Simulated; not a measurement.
# NaCl3: a trial structure relaxed

Where does NaCl3 go from the start given, Ni3Sn (D0_19) type (P6_3/mmc, No. 194)?

Program: an electronic-structure code. Level of theory: DFT PBE, scalar-relativistic, plane waves, PAW. These are calculated values, not measurements.

### 1 The structure to begin with

It takes space group P6_3/mmc (No. 194, hexagonal). Conventional cell: a = 6.503 Å, b = 6.503 Å, c = 5.219 Å, α = 90.00°, β = 90.00°, γ = 120.00°. Na (site symmetry -6m2) is surrounded by 12 Cl at 3.21 to 3.25 Å. Around Cl (site symmetry mm2) lie 4 Na at 3.21 to 3.25 Å and 8 Cl at 3.22 to 3.26 Å.

As a file:

```cif
data_structure
_symmetry_space_group_name_H-M 'P 1'
_symmetry_Int_Tables_number 1
_cell_length_a 6.5026
_cell_length_b 6.5026
_cell_length_c 5.2193
_cell_angle_alpha 90.000
_cell_angle_beta 90.000
_cell_angle_gamma 120.000
_cell_volume 191.12
loop_
_atom_site_label
_atom_site_type_symbol
_atom_site_fract_x
_atom_site_fract_y
_atom_site_fract_z
_atom_site_occupancy
Na1 Na 0.33333 0.66667 0.25000 1
Na2 Na 0.66667 0.33333 0.75000 1
Cl1 Cl 0.83300 0.66600 0.25000 1
Cl2 Cl 0.16700 0.83300 0.75000 1
Cl3 Cl 0.33400 0.16700 0.25000 1
Cl4 Cl 0.16700 0.33400 0.75000 1
Cl5 Cl 0.83300 0.16700 0.25000 1
Cl6 Cl 0.66600 0.83300 0.75000 1
```

This is candidate A: Ni3Sn (D0_19) type (P6_3/mmc, No. 194).

### 2 Probe: one point at the start (candidate A)

Contents of input.yaml:

```yaml
crystal:
  lattice:
    - [6.5025762793, 0.0, 0.0]
    - [-3.2512881396, 5.6313962479, 0.0]
    - [0.0, 0.0, 5.2193207617]
  atoms:
    - { symbol: Na, position: [0.3333333333, 0.6666666667, 0.25] }
    - { symbol: Na, position: [0.6666666667, 0.3333333333, 0.75] }
    - { symbol: Cl, position: [0.833, 0.666, 0.25] }
    - { symbol: Cl, position: [0.167, 0.833, 0.75] }
    - { symbol: Cl, position: [0.334, 0.167, 0.25] }
    - { symbol: Cl, position: [0.167, 0.334, 0.75] }
    - { symbol: Cl, position: [0.833, 0.167, 0.25] }
    - { symbol: Cl, position: [0.666, 0.833, 0.75] }
basis:
  ecutwfc: 420
kpoints:
  mp_grid: { grid: [3, 3, 4] }
hamiltonian:
  xc: pbe
scf:
  occupations: { method: gaussian, width: 0.1 }
  lower_state_search: "off"
output:
  forces: true
  stress: true
  eigenvalues: true
```

Run with:

```
$ dft run input.yaml --threads 1 --pin off --max-ram 2560MiB --backend cpu --events-out ev --progress --plain --runs-dir out
```

What it wrote, shortened:

```text
Warning: RAYON_NUM_THREADS=1 ignored (pool sized by the plan → 1); use --threads N
[...]
Pseudopotentials: kind: paw
Pseudopotential: Na, paw, valence charge 9, recommended cutoff 420 eV (normal), Na.paw
Pseudopotential: Cl, paw, valence charge 7, recommended cutoff 420 eV (normal), Cl.paw
Functional definition: PBE
[...]
Crystal: 8 atoms, lattice volume = 191.124 Å³
Basis set: ecut = 420 eV, 3713 PW (Γ), exchange–correlation on 90×90×72 points (8 copies of the dense FFT grid, shifted against one another)
Bands: 38, of which v1, the nominal top of the filled ones, is band 30 counted from 1 (29 counted from 0)
Symmetry: 24 space group operations
Space group: P63/mmc (ITA 194), of the structure as read, at distance tolerance 5.8e-5 Å
k-points: 9 of 36
[...]
SCF iter   1: F=—  HF=-9452.849743 eV  |F-HF|=—  |Δ(HF+E_count)|=         —  Δρ=3.32e-3  dr2=1.17e-2  ethr=1.77e-3  ⟨swp⟩=7.8  Hψ=1385  notcnv=0  defer=7
[...]
SCF iter   7: F=-9452.847187 eV  HF=-9452.847187 eV  |F-HF|=2.04e-9  |Δ(HF+E_count)|=   7.95e-8  Δρ=5.09e-6  dr2=6.58e-8  ethr=1.67e-10  ⟨swp⟩=10.6  Hψ=1403  notcnv=0
[...]
SCF converged after 7 iterations
Free energy (F): -9452.847187 eV
[...]
E sigma→0 (E₀):  -9452.809001 eV
Entropy (-TS):   -0.076371 eV (-9.546 meV/atom)
Fermi energy:    1.666988 eV
[...]
--- Forces (eV/Å), atoms counted from 1 ---
  atom   1  Na     0.00000000     0.00000000     0.00000000
  atom   2  Na    -0.00000000     0.00000000     0.00000000
  atom   3  Cl    -0.00000000    -0.28997838     0.00000000
  atom   4  Cl     0.25112865    -0.14498919     0.00000000
  atom   5  Cl     0.25112865     0.14498919     0.00000000
  atom   6  Cl     0.00000000     0.28997838     0.00000000
  atom   7  Cl    -0.25112865     0.14498919     0.00000000
  atom   8  Cl    -0.25112865    -0.14498919     0.00000000
[...]
--- Stress (GPa, compression-positive) ---
       -2.088642       0.000000       0.000000
        0.000000      -2.088642      -0.000000
        0.000000      -0.000000       1.180849
  P = ⅓ Tr σ = -0.9988 GPa (-9.988 kbar)
--- Band table (eV; the first three rows and the last of 9) ---
[...]
```

It took 4 s on 1 thread of Intel Xeon Platinum 8259CL at 2.50GHz (Skylake/Cascade Lake), shared host; peak memory 0.45 GiB.

The probe gives pressure -1.0 GPa, largest force 0.29 eV/Å, gap on this mesh none (metal). By this gap the next run takes a mesh of 6×6×8.

### 3 Relaxing cell and atoms (candidate A)

Edit input.yaml of step 2 so:

```diff
@@ -17,3 +17,3 @@
 kpoints:
-  mp_grid: { grid: [3, 3, 4] }
+  mp_grid: { grid: [6, 6, 8] }
 hamiltonian:
@@ -22,3 +22,2 @@
   occupations: { method: gaussian, width: 0.1 }
-  lower_state_search: "off"
 output:
@@ -27 +26,10 @@
   eigenvalues: true
+  write_density: true
+  write_potential: true
+  elf: true
+  volumetric_format: npy
+relax:
+  adjacent_minimum: "off"
+  f_tol: 0.01
+  max_steps: 80
+  cell: { stress_tol: 0.05 }
```

Run with:

```
$ dft run input.yaml --threads 1 --pin off --max-ram 2560MiB --backend cpu --events-out ev --progress --plain --runs-dir out
```

What it wrote:

```text
Warning: RAYON_NUM_THREADS=1 ignored (pool sized by the plan → 1); use --threads N
Engine: dft, x86_64-unknown-linux-gnu
[... 4 set-up lines as earlier in the session ...]
  parameter kappa = 0.804
  parameter beta = 0.06672455060314922
  exchange = pbe_x(kappa = kappa, mu = beta*pi^2/3)
  correlation = pbe_c(beta = beta)
Crystal: 8 atoms, lattice volume = 191.124 Å³
Basis set: ecut = 420 eV, 3713 PW (Γ), exchange–correlation on 90×90×72 points (8 copies of the dense FFT grid, shifted against one another)
Bands: 38, of which v1, the nominal top of the filled ones, is band 30 counted from 1 (29 counted from 0)
[... 2 set-up lines as earlier in the session ...]
k-points: 35 of 288
Non-local potential: Na, projectors of the file, l = 0: 3, l = 1: 2, l = 2: 1
Non-local potential: Cl, projectors of the file, l = 0: 2, l = 1: 2, l = 2: 2
PAW form: soft (Blöchl's): semilocal exchange-correlation on the pseudo side does not see the compensation charge
PAW one-centre angular grid: Na, 110 points (default); XC on 64 Gauss nodes
PAW one-centre angular grid: Cl, 110 points (default); XC on 64 Gauss nodes
Initial density: superposition of atomic densities (neutral atoms: chi_scale 0, normalization atom), corrected by the library's trained network
Initial wavefunctions: pseudopotential atomic-orbital guess
Functional: x = pbe(κ = 0.804, μ = 0.2195149727645171), c = pbe(β = 0.06672455060314922)
SCF iter   1: F=—  HF=-9452.771292 eV  |F-HF|=—  |Δ(HF+E_count)|=         —  Δρ=3.16e-3  dr2=1.09e-2  ethr=1.77e-3  ⟨swp⟩=7.7  Hψ=5364  notcnv=0  defer=29
preconditioner: auto → Kerker (q_TF=auto, 2.249 Å⁻¹)  [metal: Δε(μ)=0.004 eV  Ē_g=10.775 eV  σ=0.100 eV  W_gap=0.03  n_scr=32 (ndim 8)  ℏωp=17.8 eV  f_vac=0.001  D(μ)=20.51/eV (n_scr^D=276)]
SCF iter   2: F=—  HF=-9452.769180 eV  |F-HF|=—  |Δ(HF+E_count)|=   2.11e-3  Δρ=9.80e-4  dr2=1.46e-3  ethr=1.82e-5  ⟨swp⟩=2.2  Hψ=2202  notcnv=0  defer=41
SCF iter   3: F=—  HF=-9452.768986 eV  |F-HF|=—  |Δ(HF+E_count)|=   1.94e-4  Δρ=2.55e-4  dr2=2.31e-4  ethr=2.44e-6  ⟨swp⟩=1.1  Hψ=1332  notcnv=0  defer=41
SCF iter   4: F=—  HF=-9452.768992 eV  |F-HF|=—  |Δ(HF+E_count)|=   6.20e-6  Δρ=7.34e-5  dr2=3.68e-5  ethr=3.84e-7  ⟨swp⟩=2.6  Hψ=1760  notcnv=0  defer=41
SCF iter   5: F=—  HF=-9452.769007 eV  |F-HF|=—  |Δ(HF+E_count)|=   1.49e-5  Δρ=3.24e-5  dr2=3.61e-6  ethr=6.14e-8  ⟨swp⟩=2.0  Hψ=1803  notcnv=0  defer=41
SCF iter   6: F=—  HF=-9452.769007 eV  |F-HF|=—  |Δ(HF+E_count)|=   2.53e-7  Δρ=1.90e-5  dr2=8.44e-7  ethr=6.02e-9  ⟨swp⟩=2.2  Hψ=2008  notcnv=0  defer=41
SCF iter   7: F=—  HF=-9452.769007 eV  |F-HF|=—  |Δ(HF+E_count)|=   9.74e-8  Δρ=5.10e-6  dr2=1.43e-7  ethr=1.41e-9  ⟨swp⟩=2.3  Hψ=2150  notcnv=0  defer=41
SCF iter   8: F=-9452.769007 eV  HF=-9452.769007 eV  |F-HF|=8.37e-9  |Δ(HF+E_count)|=   1.66e-8  Δρ=1.94e-6  dr2=1.15e-8  ethr=1.67e-10  ⟨swp⟩=13.4  Hψ=8813  notcnv=0
SCF 1 converged in 8 iterations: F = -9452.769007 eV  dr2 = 1.15e-8
relax step   1: F+E_penalty+E_count = -9452.76900684 eV  Δ(F+E_penalty+E_count) = +0.000e0 eV  max|allowed force component| = 2.680e-1 eV/Å  Δτ_max = 0.0000 Å  P = -0.818 GPa  Ω = 191.124 Å³  (8 SCF iters, dr2 threshold 1.00e-7 eV, accepted)
[... from here on, the SCF cycles and remarks between the steps are left out ...]
relax step   2: F+E_penalty+E_count = -9452.90882216 eV  Δ(F+E_penalty+E_count) = -1.398e-1 eV  max|allowed force component| = 1.587e-1 eV/Å  Δτ_max = 0.0550 Å  P = -0.450 GPa  Ω = 187.017 Å³  energy of the carried Pulay correction = +5.597e-5 eV  (7 SCF iters, dr2 threshold 8.00e-7 eV, accepted)
relax step   3: F+E_penalty+E_count = -9453.10823937 eV  Δ(F+E_penalty+E_count) = -1.994e-1 eV  max|allowed force component| = 5.836e-1 eV/Å  Δτ_max = 0.1273 Å  P = +1.946 GPa  Ω = 176.158 Å³  energy of the carried Pulay correction = +2.100e-4 eV  (8 SCF iters, dr2 threshold 8.00e-7 eV, accepted)
relax step   4: F+E_penalty+E_count = -9453.20384228 eV  Δ(F+E_penalty+E_count) = -9.560e-2 eV  max|allowed force component| = 1.455e-1 eV/Å  Δτ_max = 0.0574 Å  P = +0.558 GPa  Ω = 180.156 Å³  energy of the carried Pulay correction = +1.522e-4 eV  (6 SCF iters, dr2 threshold 8.00e-7 eV, accepted)
relax step   5: F+E_penalty+E_count = -9453.52581372 eV  Δ(F+E_penalty+E_count) = -3.220e-1 eV  max|allowed force component| = 1.785e-1 eV/Å  Δτ_max = 0.0360 Å  P = +0.450 GPa  Ω = 179.657 Å³  energy of the carried Pulay correction = +1.594e-4 eV  (6 SCF iters, dr2 threshold 8.00e-7 eV, accepted)
relax step   6: F+E_penalty+E_count = -9453.80044639 eV  Δ(F+E_penalty+E_count) = -2.746e-1 eV  max|allowed force component| = 1.066e-1 eV/Å  Δτ_max = 0.0483 Å  P = +0.848 GPa  Ω = 178.251 Å³  energy of the carried Pulay correction = +1.796e-4 eV  (7 SCF iters, dr2 threshold 8.00e-7 eV, accepted)
relax step   7: F+E_penalty+E_count = -9453.94391320 eV  Δ(F+E_penalty+E_count) = -1.435e-1 eV  max|allowed force component| = 6.178e-2 eV/Å  Δτ_max = 0.0192 Å  P = +0.566 GPa  Ω = 182.906 Å³  energy of the carried Pulay correction = +1.132e-4 eV  (5 SCF iters, dr2 threshold 8.00e-7 eV, accepted)
relax step   8: F+E_penalty+E_count = -9454.00820312 eV  Δ(F+E_penalty+E_count) = -6.429e-2 eV  max|allowed force component| = 1.324e-2 eV/Å  Δτ_max = 0.0134 Å  P = +0.125 GPa  Ω = 189.052 Å³  energy of the carried Pulay correction = +2.808e-5 eV  (5 SCF iters, dr2 threshold 8.00e-7 eV, accepted)
relax step   9: F+E_penalty+E_count = -9454.01362704 eV  Δ(F+E_penalty+E_count) = -5.424e-3 eV  max|allowed force component| = 1.574e-4 eV/Å  Δτ_max = 0.0038 Å  P = -0.040 GPa  Ω = 191.613 Å³  energy of the carried Pulay correction = -6.583e-6 eV  (4 SCF iters, dr2 threshold 7.90e-7 eV, accepted)
relax step  10: F+E_penalty+E_count = -9454.01368510 eV  Δ(F+E_penalty+E_count) = -5.806e-5 eV  max|allowed force component| = 4.296e-4 eV/Å  Δτ_max = 0.0000 Å  P = +0.000 GPa  Ω = 191.269 Å³  energy of the carried Pulay correction = -1.952e-6 eV  (5 SCF iters, dr2 threshold 7.58e-9 eV, accepted)
relax step  11: F+E_penalty+E_count = -9454.07935756 eV  Δ(F+E_penalty+E_count) = -6.567e-2 eV  max|allowed force component| = 6.232e-4 eV/Å  Δτ_max = 0.0000 Å  P = +0.435 GPa  Ω = 191.269 Å³  stress off target by 1.19e0 GPa  SCF on the basis re-selected at this cell (its energy is not comparable with the rows above)  (7 SCF iters)
relax step  12: F+E_penalty+E_count = -9454.11324930 eV  Δ(F+E_penalty+E_count) = -3.389e-2 eV  max|allowed force component| = 2.577e-3 eV/Å  Δτ_max = 0.0026 Å  P = +0.256 GPa  Ω = 196.740 Å³  energy of the carried Pulay correction = -1.571e-4 eV  (5 SCF iters, dr2 threshold 8.00e-7 eV, accepted)
relax step  13: F+E_penalty+E_count = -9454.13507266 eV  Δ(F+E_penalty+E_count) = -2.182e-2 eV  max|allowed force component| = 2.978e-4 eV/Å  Δτ_max = 0.0018 Å  P = +0.120 GPa  Ω = 203.567 Å³  energy of the carried Pulay correction = -4.504e-4 eV  (5 SCF iters, dr2 threshold 8.00e-7 eV, accepted)
relax step  14: F+E_penalty+E_count = -9454.14035985 eV  Δ(F+E_penalty+E_count) = -5.287e-3 eV  max|allowed force component| = 3.427e-3 eV/Å  Δτ_max = 0.0015 Å  P = -0.027 GPa  Ω = 209.462 Å³  energy of the carried Pulay correction = -7.344e-4 eV  (6 SCF iters, dr2 threshold 2.06e-7 eV, accepted)
relax step  15: F+E_penalty+E_count = -9454.14048144 eV  Δ(F+E_penalty+E_count) = -1.216e-4 eV  max|allowed force component| = 1.951e-3 eV/Å  Δτ_max = 0.0006 Å  P = +0.012 GPa  Ω = 209.757 Å³  energy of the carried Pulay correction = -7.515e-4 eV  (5 SCF iters, dr2 threshold 8.31e-9 eV, accepted)
relax step  16: F+E_penalty+E_count = -9454.14048102 eV  Δ(F+E_penalty+E_count) = +4.133e-7 eV  max|allowed force component| = 5.025e-4 eV/Å  Δτ_max = 0.0004 Å  P = +0.002 GPa  Ω = 210.067 Å³  energy of the carried Pulay correction = -7.659e-4 eV  (6 SCF iters, accepted)
relax step  17: F+E_penalty+E_count = -9454.14253188 eV  Δ(F+E_penalty+E_count) = -2.051e-3 eV  max|allowed force component| = 4.569e-4 eV/Å  Δτ_max = 0.0000 Å  P = +0.019 GPa  Ω = 210.067 Å³  stress off target by 4.96e-2 GPa  SCF on the basis re-selected at this cell (its energy is not comparable with the rows above)  (6 SCF iters)
basis re-selected at this cell: Δ(F+E_penalty+E_count) = -2.051e-3 eV, ΔP = +0.017 GPa vs the last step (what re-selecting the basis moved, of the pressure what is left beyond the Pulay correction that the steps carried, after the strain that the cell walked since its last selection, with what the two solves' SCF thresholds leave and, on support functions, any second-order correction that the steps lacked; it is no measure of the basis error at this ecutwfc). The dense FFT grid was sized anew with the basis: this SCF ran on 40×40×50 points, the steps before it on 40×40×45, so part of this shift can come from that change (see relax.cell in the input reference). This SCF's stress stands 4.96e-2 GPa from its target on what of the cell is left free (relax.cell.stress_tol is 5.00e-2 GPa) and its largest allowed force component is 4.57e-4 eV/Å (relax.f_tol is 1.00e-2 eV/Å): within both
SCF converged after 6 iterations
Free energy (F): -9454.142532 eV
Harris-Foulkes:  -9454.142532 eV  (|F-HF|=9.09e-12)
Internal energy: -9454.095666 eV  (E = F + TS)
E sigma→0 (E₀):  -9454.119099 eV
Entropy (-TS):   -0.046866 eV (-5.858 meV/atom)
Fermi energy:    1.529932 eV
--- Per-component energies (eV) ---
  E_band       = -622.684002
  E_kinetic    = 1198.632900
  E_local      = -4309.760496  (includes V_loc(G=0)·N_el)
  E_nonlocal   = 401.607994
  E_hartree    = 1485.483483
  E_xc         = -715.913372
  E_vxc        = -825.718456  (∫ρ·V_xc dr)
  E_paw        = -4479.700223  (= ΣΔE_a)
  E_vpaw       = -58.413327  (= ΣTr[D̂ρ^β])
  E_aug_tail   = 0.000484  (compensation charges beyond the density's cutoff)
  E_ewald      = -3034.446436
  E_smearing   = -0.046866  (= −TS)
  E_closure    = 0.000000  (closes the sum)
  Σ components = -9454.142532   (vs F -9454.142532, Δ=0.00e0)
--- Forces (eV/Å), atoms counted from 1 ---
  atom   1  Na    -0.00000000     0.00000000    -0.00000000
  atom   2  Na     0.00000000    -0.00000000     0.00000000
  atom   3  Cl    -0.00000000    -0.00045686    -0.00000000
  atom   4  Cl     0.00039565    -0.00022843    -0.00000000
  atom   5  Cl     0.00039565     0.00022843     0.00000000
  atom   6  Cl     0.00000000     0.00045686     0.00000000
  atom   7  Cl    -0.00039565     0.00022843     0.00000000
  atom   8  Cl    -0.00039565    -0.00022843    -0.00000000
  max |Σ_I F_I| component: 7.59e-19 eV/Å
--- Stress (GPa, compression-positive) ---
        0.003795       0.000000      -0.000000
        0.000000       0.003795       0.000000
       -0.000000       0.000000       0.049590
  P = ⅓ Tr σ = 0.0191 GPa (0.191 kbar)
--- Band table (eV; the first three rows and the last of 35) ---
  k-point 0: bands = ["-49.1918", "-49.1918", "-21.1278", "-21.1268", "-21.0943", "-21.0943", "-21.0940", "-21.0940", "-13.5433", "-13.4052", "-11.9617", "-11.9617", "-11.9077", "-11.9077", "-3.4608", "-3.3485", "-2.0774", "-2.0774", "-1.9685", "-1.9685", "-1.8309", "-0.5285", "0.0314", "0.0314", "0.4577", "0.4577", "1.2724", "1.3671", "2.0428", "2.0428", "2.0632", "2.0632", "5.6776", "6.8442", "8.6615", "9.5206", "9.8315", "9.8315"]
[... 3 lines left out ...]
--- Relaxed structure (15 steps of the walk, 15 accepted, 2 SCFs on fresh bases) ---
  F+E_penalty+E_count = -9454.14253188 eV   max|allowed force component| = 4.569e-4 eV/Å   (the final SCF, on the basis selected at the relaxed cell)
  cell:  # Å, volume = 210.0673 Å³
    - [5.756911708191287, -2.5557395174557038e-11, 1.8117830188340937e-33]
    - [-2.8784558540735103, 4.9856317866505, -4.295039769561644e-33]
    - [1.4542354168031808e-33, -3.6065038336718875e-33, 7.318949373851933]
  atoms:
    - { symbol: Na, position: [0.3333333333333333, 0.6666666666666667, 0.25] }
    - { symbol: Na, position: [0.6666666666666667, 0.33333333333333337, 0.7499999999999999] }
    - { symbol: Cl, position: [0.833123588856439, 0.666247177712878, 0.25] }
    - { symbol: Cl, position: [0.16687641114356105, 0.8331235888564389, 0.7499999999999999] }
    - { symbol: Cl, position: [0.3337528222871219, 0.16687641114356097, 0.25] }
    - { symbol: Cl, position: [0.16687641114356103, 0.33375282228712205, 0.7499999999999999] }
    - { symbol: Cl, position: [0.8331235888564388, 0.166876411143561, 0.25] }
    - { symbol: Cl, position: [0.6662471777128783, 0.8331235888564394, 0.7499999999999999] }
```

Wall time 6.3 min (1 thread of Intel Xeon Platinum 8259CL at 2.50GHz (Skylake/Cascade Lake), shared host); peak memory 0.61 GiB.

Relaxation path:

```
step  energy from step 1 (eV/cell)  largest force component (eV/Å)  pressure (GPa)  volume (Å³)
   1                        0.0000                          0.2680           -0.82       191.12
   2                       -0.1398                          0.1587           -0.45       187.02
   3                       -0.3392                          0.5836            1.95       176.16
   4                       -0.4348                          0.1455            0.56       180.16
   5                       -0.7568                          0.1785            0.45       179.66
   6                       -1.0314                          0.1066            0.85       178.25
   7                       -1.1749                          0.0618            0.57       182.91
   8                       -1.2392                          0.0132            0.13       189.05
   9                       -1.2446                          0.0002           -0.04       191.61
  10                       -1.2447                          0.0004            0.00       191.27
  11                       -1.3104                          0.0006            0.43       191.27
  12                       -1.3442                          0.0026            0.26       196.74
  13                       -1.3661                          0.0003            0.12       203.57
  14                       -1.3714                          0.0034           -0.03       209.46
  15                       -1.3715                          0.0020            0.01       209.76
  16                       -1.3715                          0.0005            0.00       210.07
  17                       -1.3735                          0.0005            0.02       210.07
```

Step 1 is the start. Steps 11, 17 each repeat the geometry before them on a plane-wave basis chosen anew, so the energy can jump there without any move.

|  | before | after | change |
| --- | --- | --- | --- |
| a (Å) | 6.503 | 5.757 | -11.5 % |
| b (Å) | 6.503 | 5.757 | -11.5 % |
| c (Å) | 5.219 | 7.319 | +40.2 % |
| volume (Å³/atom) | 23.89 | 26.26 | +9.9 % |
| shortest distance (Å) | 3.212 | 2.875 | -10.5 % |
| space group (0.01 Å) | P6_3/mmc | P6_3/mmc | same |

Forces and stress were held to the start's 24 operations: a distortion of lower symmetry was not tested.

Density in a lattice plane of the grid's cell (edges 5.76 and 5.76 Å, at 0.250 of the third edge), which holds Na and Cl.

Ten even steps from ' ' (0.05 e/Å³) to '@' (18.08 e/Å³):
```
                                                
                                                
                                                
                                                
              ..--==::                          
            ..++%%%%==                          
            --%%@@**::                          
            --++==::                            
            ....                                
                                                
                                                
                                                
                                                
                                                
                                                
                                                
                                                
                                                
                                                
                                                
```
Columns run along the first of these edges and rows up along the second, over one cell in 24 and 20 even steps from the bottom left corner. Atoms in the plane (fractional): Na at (0.33, 0.67), Cl at (0.83, 0.67), Cl at (0.33, 0.17), Cl at (0.83, 0.17).

ELF in the same plane.

Ten even steps from ' ' (0.02) to '@' (0.88):
```
....::--**##%%%%##==..    ::++##%%%%##++--::....
==::....::====--..          ::====--::..::--==++
##++--......      ......      ......::==**##%%%%
@@%%++::      ..==++**==..      ..==##%%@@%%%%@@
@@%%**::    ::**********--    ::**%%@@@@%%##%%@@
@@%%++..  ::**++--==****::  ..**@@@@@@##==++%%@@
@@##::  ..****--::==**==    ==%%@@@@%%==--**@@@@
##--    ::****++++**==..  ::**@@@@@@%%**##%%@@@@
--      ::********--      ::++%%@@@@%%%%@@@@%%**
..        ::--::..        ..--**%%%%%%%%##**==..
--::..            ..--::......--++****++--....::
####==..      ::++####**==::....::::::..::--++##
@@%%**::  ..==##@@@@@@%%##++::..  ..::==**%%@@@@
@@%%++::..==%%@@@@@@@@@@%%**--....--**%%@@@@@@@@
@@%%==..==%%@@@@%%%%%%%%%%**::..--**%%%%%%%%@@@@
@@**::::##@@@@##++==##%%%%++::::**%%%%**==++%%@@
##--::++%%@@##++==**%%@@##--..++%%@@%%++--++%%@@
==..::**%%%%####%%@@@@%%++..--##@@@@%%####%%%%##
....--**%%@@@@@@@@@@@@**::..++%%@@@@@@@@@@%%##==
  ..--**%%@@@@@@@@@@**::..::**@@@@@@@@@@%%**--..
```
Columns run along the first of these edges and rows up along the second, over one cell in 24 and 20 even steps from the bottom left corner. Atoms in the plane (fractional): Na at (0.33, 0.67), Cl at (0.83, 0.67), Cl at (0.33, 0.17), Cl at (0.83, 0.17).

Both are smooth fields of the valence electrons: close to the nuclei they are not physical.

Maxima of ELF outside the ion cores: 0.91 beside Cl, off the lines to its neighbours, 0.8 Å from Cl; 0.89 in the shell around Cl, 0.8 Å from Cl.

[end of part 1 of 2]
